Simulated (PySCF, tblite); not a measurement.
# C4H9AlN2Se: geometry, infrared bands and NMR shifts

Aim: predict the infrared bands and NMR shifts of C4H9AlN2Se (`[H]/N=C/CC[Se]C#[N+][AlH3-]`).

Programs: tblite 0.8.0 and PySCF 2.14.0, with density-fitted response routines of our own. Each step states its level of theory. These are calculated values for one molecule in the gas phase, unless marked as measured. Atoms are numbered from 0 throughout.

## (1) The molecule as given

17 atoms, charge 0, multiplicity 1; geometry from: force field or distance geometry start.

Bonds of the start (Å): N0–C1 1.31, C1–C2 1.51, C2–C3 1.51, C3–Se4 1.95, Se4–C5 1.89, C5–N6 1.18, N6–Al7 1.88, N0–H8 1.04, C1–H9 1.09, C2–H10 1.11, C2–H11 1.11, C3–H12 1.10, C3–H13 1.11, Al7–H14 1.60, Al7–H15 1.60, Al7–H16 1.61.

## (2) Relaxing the molecule with GFN2-xTB

What the job is given:

```
{"job": {"kind": "relax", "xc": "GFN2-xTB", "basis": "xTB"}, "charge": 0, "multiplicity": 1}
N     -2.673200     0.290900     1.704200
C     -3.210300     0.093300     0.529600
C     -2.470500    -0.769500    -0.465600
C     -1.100300    -0.990700     0.132000
Se    -0.336400     0.787600     0.358100
C      1.552700     0.754400     0.278500
N      2.727300     0.721100     0.241500
Al     4.607500     0.690900     0.177600
H     -3.154400     0.876000     2.422900
H     -4.175300     0.531600     0.288100
H     -2.290200    -0.197800    -1.401600
H     -3.010000    -1.727300    -0.651900
H     -0.456900    -1.612700    -0.506700
H     -1.298000    -1.476400     1.115200
H      5.095000     2.111400    -0.361500
H      5.137000     0.368600     1.654000
H      5.048900    -0.439400    -0.874800
```

The run is started by

```
> OMP_NUM_THREADS=1 python probes_run.py task.json out
```

The driver reads the jobs from task.json and runs them one after another.

Output:

```text
step      E/eV     max force
  0    -630.01730    2.877
  1    -630.25295    3.834
  2    -630.43072    2.354
  3    -630.51101    2.564
  4    -630.58397    0.578
  5    -630.62116    0.504
  6    -630.65986    0.874
  7    -630.68860    0.615
  8    -630.71109    0.538
  9    -630.73473    0.515
 10    -630.76114    0.599
 11    -630.78649    0.521
 12    -630.80864    0.376
 13    -630.83332    0.475
 14    -630.86118    0.519
 15    -630.88577    0.476
 16    -630.90579    0.357
 17    -630.92271    0.298
 18    -630.93869    0.386
 19    -630.95618    0.419
 20    -630.97143    0.309
 21    -630.98245    0.280
 22    -630.99278    0.252
 23    -631.00349    0.261
 24    -631.01290    0.253
 25    -631.02022    0.281
 26    -631.02635    0.323
 27    -631.03145    0.190
 28    -631.03567    0.130
 29    -631.03719    0.112
 30    -631.03956    0.104
 31    -631.04160    0.102
 32    -631.04370    0.102
 33    -631.04526    0.111
 34    -631.04675    0.134
 35    -631.04820    0.109
 36    -631.04932    0.070
 37    -631.04997    0.064
 38    -631.05046    0.057
 39    -631.05110    0.072
 40    -631.05194    0.071
 41    -631.05278    0.062
 42    -631.05344    0.064
 43    -631.05404    0.076
 44    -631.05484    0.109
 45    -631.05591    0.096
 46    -631.05704    0.110
 47    -631.05799    0.066
 48    -631.05871    0.063
 49    -631.05936    0.083
 50    -631.05995    0.069
 51    -631.06046    0.067
 52    -631.06083    0.074
 53    -631.06113    0.056
 54    -631.06137    0.048
 55    -631.06158    0.051
 56    -631.06174    0.038
 57    -631.06188    0.043
 58    -631.06200    0.037
 59    -631.06212    0.038
 60    -631.06225    0.034
 61    -631.06238    0.030
 62    -631.06250    0.032
 63    -631.06262    0.033
 64    -631.06276    0.036
 65    -631.06293    0.037
 66    -631.06312    0.038
 67    -631.06331    0.041
 68    -631.06346    0.037
 69    -631.06357    0.026
 70    -631.06364    0.026
 71    -631.06370    0.022
 72    -631.06373    0.016
 73    -631.06376    0.011
 74    -631.06378    0.015
 75    -631.06381    0.021
 76    -631.06383    0.013
 77    -631.06385    0.013
 78    -631.06387    0.017
 79    -631.06391    0.024
 80    -631.06395    0.027
 81    -631.06398    0.014
 82    -631.06402    0.018
 83    -631.06407    0.035
 84    -631.06414    0.049
 85    -631.06427    0.060
 86    -631.06440    0.044
 87    -631.06449    0.021
 88    -631.06453    0.016
 89    -631.06457    0.025
 90    -631.06462    0.031
 91    -631.06468    0.021
 92    -631.06473    0.013
 93    -631.06476    0.015
 94    -631.06478    0.022
 95    -631.06483    0.026
 96    -631.06490    0.025
 97    -631.06498    0.028
 98    -631.06506    0.023
 99    -631.06512    0.025
100    -631.06517    0.024
101    -631.06522    0.015
102    -631.06525    0.010
```

The steps of the relaxation: (not every step is listed)

```csv
step,energy from step 0 (eV),largest force (eV/Å)
0,0.0000,2.8766
1,-0.2357,3.8344
2,-0.4134,2.3537
3,-0.4937,2.5640
4,-0.5667,0.5779
5,-0.6039,0.5035
6,-0.6426,0.8744
7,-0.6713,0.6146
8,-0.6938,0.5383
16,-0.8885,0.3574
24,-0.9956,0.2527
32,-1.0264,0.1020
40,-1.0346,0.0714
48,-1.0414,0.0625
56,-1.0444,0.0378
64,-1.0455,0.0359
72,-1.0464,0.0159
80,-1.0466,0.0266
88,-1.0472,0.0161
96,-1.0476,0.0253
97,-1.0477,0.0284
98,-1.0478,0.0231
99,-1.0478,0.0253
100,-1.0479,0.0238
101,-1.0479,0.0148
102,-1.0480,0.0097
```

Distances of close pairs at the start and the end, largest changes first:

```csv
bond,before (Å),after (Å),change (Å)
N6–Al7,1.882,1.967,+0.086
Se4–C5,1.891,1.810,-0.081
N0–C1,1.307,1.255,-0.052
C3–Se4,1.949,1.989,+0.040
Al7–H16,1.606,1.567,-0.039
N0–H8,1.044,1.015,-0.030
Al7–H15,1.601,1.577,-0.024
C3–H13,1.114,1.091,-0.023
```

The next job starts from the end point, and lists it.

## (3) Vibrational analysis with GFN2-xTB

What the job is given:

```
{"job": {"kind": "ir", "xc": "GFN2-xTB", "basis": "xTB"}, "charge": 0, "multiplicity": 1}
N     -2.689050     0.607146     1.552064
C     -3.157608     0.055629     0.527128
C     -2.226450    -0.662112    -0.391987
C     -0.868999    -0.881819     0.250493
Se    -0.212793     0.790652     1.104075
C      1.455686     0.607087     0.425895
N      2.504154     0.484751    -0.046634
Al     4.467758     0.562423     0.043891
H     -3.328789     1.116755     2.152374
H     -4.209918     0.073398     0.230834
H     -2.130721    -0.055566    -1.299276
H     -2.663526    -1.618958    -0.688641
H     -0.122997    -1.196455    -0.477518
H     -0.941437    -1.618553     1.051826
H      4.617097     2.070118    -0.377664
H      4.669221     0.234122     1.573562
H      4.831373    -0.556588    -0.990869
```

Output:

```text
mode    cm-1     km/mol
  1     -22.6      0.64
  2       2.7      0.40
  3      27.3      0.64
  4      54.7      1.61
  5      85.7      3.49
  6     140.5      6.77
  7     187.4     11.63
  8     229.7     12.45
  9     260.1      8.81
 10     317.1     22.34
 11     319.7     10.52
 12     348.6      2.13
 13     357.9      8.39
 14     395.4      7.85
 15     531.7     11.14
 16     562.3      5.55
 17     593.6     22.79
 18     689.5     56.32
 19     745.3   1187.98
 20     765.3    336.43
 21     772.6    286.15
 22     815.9     16.06
 23     938.1     10.83
 24     947.3      5.47
 25     991.4     19.19
 26    1057.9      8.21
 27    1096.1      1.29
 28    1122.6      7.73
 29    1176.7     22.98
 30    1226.6     23.62
 31    1307.1      3.27
 32    1341.4     20.50
 33    1407.8     11.82
 34    1425.2     17.91
 35    1633.3    386.45
 36    1654.3    283.35
 37    1678.8    324.77
 38    1730.0    113.35
 39    2202.9    278.77
 40    2909.6    100.74
 41    2938.1      3.81
 42    2970.2     12.64
 43    2974.2      6.41
 44    3000.2      2.87
 45    3380.9      0.18
```

The strongest bands and the atoms that carry them (share of the mass-weighted mode):

```csv
cm⁻¹,km/mol,atoms
745,1188.0,"H14 31 %, H16 30 %, H15 27 %, Al7 11 %"
765,336.4,"H16 48 %, H14 42 %"
773,286.1,"H15 63 %, H14 18 %, H16 13 %"
1633,386.4,H15 92 %
1654,283.4,H14 93 %
1679,324.8,H16 96 %
1730,113.3,"C1 58 %, N0 38 %"
2203,278.8,"C5 56 %, N6 44 %"
```

## (4) NMR shieldings: PBE0/pcSseg-1

Settings changed since step 3:

```diff
@@ -1,2 +1,2 @@
-{"job": {"kind": "ir", "xc": "GFN2-xTB", "basis": "xTB"}, "charge": 0, "multiplicity": 1}
+{"job": {"kind": "nmr", "xc": "PBE0", "basis": "pcSseg-1"}, "charge": 0, "multiplicity": 1}
 N     -2.689050     0.607146     1.552064
```

Method: GIAO PBE0/pcSseg-1 NMR shielding, non-relativistic, gas phase.

Output:

```text
coarse grid: 66896 points
cycle   1  E = -2910.1803547907  dE = -1.445e-01  |g| = 8.370e-01  |ddm| = 3.957e+00
cycle   2  E = -2910.0030232712  dE =  1.773e-01  |g| = 1.144e+00  |ddm| = 1.150e+00
cycle   3  E = -2910.2201281070  dE = -2.171e-01  |g| = 4.254e-01  |ddm| = 9.553e-01
cycle   4  E = -2910.2567112790  dE = -3.658e-02  |g| = 9.433e-02  |ddm| = 2.626e-01
cycle   5  E = -2910.2579281931  dE = -1.217e-03  |g| = 4.147e-02  |ddm| = 8.459e-02
cycle   6  E = -2910.2582851695  dE = -3.570e-04  |g| = 8.428e-03  |ddm| = 3.744e-02
cycle   7  E = -2910.2582988811  dE = -1.371e-05  |g| = 2.398e-03  |ddm| = 1.144e-02
cycle   8  E = -2910.2583004466  dE = -1.565e-06  |g| = 6.550e-04  |ddm| = 3.008e-03
final grid: 140128 points
cycle   9  E = -2910.2583335532  dE =  7.557e-08  |g| = 9.172e-04  |ddm| = 1.705e-03
cycle  10  E = -2910.2583332069  dE =  3.462e-07  |g| = 1.513e-03  |ddm| = 1.776e-03
cycle  11  E = -2910.2583337445  dE = -5.376e-07  |g| = 2.857e-04  |ddm| = 1.130e-03
cycle  12  E = -2910.2583337624  dE = -1.784e-08  |g| = 2.889e-05  |ddm| = 1.860e-04
cycle  13  E = -2910.2583337626  dE = -1.924e-10  |g| = 4.350e-06  |ddm| = 3.233e-05
converged SCF energy = -2910.2583337626

GIAO shielding tensors (ppm)
atom      isotropic    diamagn.    paramagn.     s11        s22        s33       span
  0 N      -70.507     330.841    -401.348   -360.998    -81.216    230.691    591.689
  1 C        7.756     248.208    -240.452    -94.458    -13.709    131.435    225.893
  2 C      148.349     248.980    -100.631    135.751    146.556    162.740     26.989
  3 C      149.718     248.107     -98.389    120.189    153.713    175.252     55.063
  4 Se    1724.272    2994.662   -1270.390   1408.012   1540.623   2224.182    816.170
  5 C       44.169     269.566    -225.397    -76.826    -62.016    271.350    348.176
  6 N       -6.459     333.703    -340.162   -168.985   -121.740    271.348    440.333
  7 Al     441.391     795.007    -353.616    434.967    436.662    452.544     17.576
  8 H       21.225      27.890      -6.665     15.929     23.370     24.376      8.447
  9 H       23.251      25.195      -1.944     21.063     23.552     25.139      4.076
 10 H       28.822      30.109      -1.287     24.874     27.593     33.999      9.125
 11 H       28.786      28.396       0.390     24.175     26.373     35.809     11.634
 12 H       28.986      32.325      -3.339     22.653     29.196     35.107     12.454
 13 H       28.029      30.547      -2.518     21.415     27.529     35.142     13.726
 14 H       27.677      29.198      -1.522     24.450     27.008     31.571      7.121
 15 H       27.535      29.063      -1.528     24.251     27.364     30.990      6.739
 16 H       27.985      29.889      -1.904     24.848     27.001     32.107      7.259
```

Run time: 70 s. Hardware: 1 thread of Arm Neoverse N1, shared host; peak memory 0.88 GiB.

The references, computed at this level on geometries of the same kind, shield at (ppm): 1H TMS 31.72, 13C TMS 186.9, 15N NH3 267.7, 77Se Me2Se 1758, 27Al AlH4- 490.0. Their shielding less the atom's gives the shift. The references are single molecules in the gas phase, so shifts against H2O, NH3, PH3, H3PO4 or CFCl3 are not on the usual liquid scales and can be off by tens of ppm. Shifts against hydride references such as AlH4− lie on their own scale. Atoms listed in one row are averaged.

```csv
atoms,environment,σ (ppm),δ (ppm)
C1,C=N carbon,7.8,179.2
C5,nitrilium-type carbon,44.2,142.8
C2,sp3 CH2,148.3,38.6
C3,sp3 CH2 bonded to Se,149.7,37.2
H8,hydrogen on an imine nitrogen,21.22,10.49
H9,hydrogen on a C=N carbon,23.25,8.47
"H14, H15, H16",hydrogen on an aluminium bonded to N,27.73,3.98
"H12, H13",hydrogen on an sp3 CH2 bonded to Se,28.51,3.21
"H10, H11",hydrogen on an sp3 CH2,28.80,2.91
N0,imine nitrogen,-70.5,338.2
N6,donor nitrogen of a Lewis adduct,-6.5,274.2
Se4,selenium bonded to 2 C,1724,34
Al7,"aluminium bonded to N, 3 H",441.4,48.6
```

Charges from the same density, by scheme (e):

```csv
atoms,Mulliken,IAO,Hirshfeld,ESP fit
N0,-0.41,-0.43,-0.17,-0.38
C1,0.12,0.07,0.08,0.14
C2,-0.24,-0.28,-0.07,0.13
C3,-0.26,-0.35,-0.07,-0.58
Se4,0.23,0.38,0.17,-0.01
C5,0.21,-0.02,0.08,0.33
N6,-0.46,-0.20,-0.10,-0.32
Al7,0.63,0.43,0.26,0.72
```

Mayer bond orders: N0–C1 1.94, C1–C2 1.00, C2–C3 1.03, C3–Se4 0.97, Se4–C5 1.02, C5–N6 2.57, N6–Al7 0.40.

## (5) Results

| quantity | value |
| --- | --- |
| strongest single infrared mode (GFN2-xTB) | 745 cm⁻¹, 1188 km/mol |
| zero-point energy (GFN2-xTB) | 70.5 kcal/mol |
| 13C shifts against TMS (PBE0/pcSseg-1) | 179.2, 142.8, 38.6, 37.2 ppm |
| 1H shifts against TMS (PBE0/pcSseg-1, means over atoms taken as alike) | 10.49, 8.47, 3.98, 3.21, 2.91 ppm |
| 15N shifts against NH3 (PBE0/pcSseg-1) | 338.2, 274.2 ppm |
| 77Se shifts against Me2Se (PBE0/pcSseg-1) | 34 ppm |
| 27Al shifts against AlH4- (PBE0/pcSseg-1) | 48.6 ppm |

Over 102 steps the energy fell by 1.048 eV; of the close pairs, N6–Al7 changed most, 1.882 to 1.967 Å. The lowest mode is imaginary (23i cm⁻¹), so the xTB geometry is not a minimum. The strongest single mode, at 745 cm⁻¹, moves mainly H14, H16 and H15. GFN2-xTB is a fitted tight-binding method: band positions and strengths are rough. Its intensities can rank the bands wrongly. At PBE0/pcSseg-1: Shielding is most anisotropic at Se4 (span 816 ppm, paramagnetic term -1270 ppm). Spin-orbit coupling is left out, which matters for shieldings and couplings at and beside the heavy atoms.
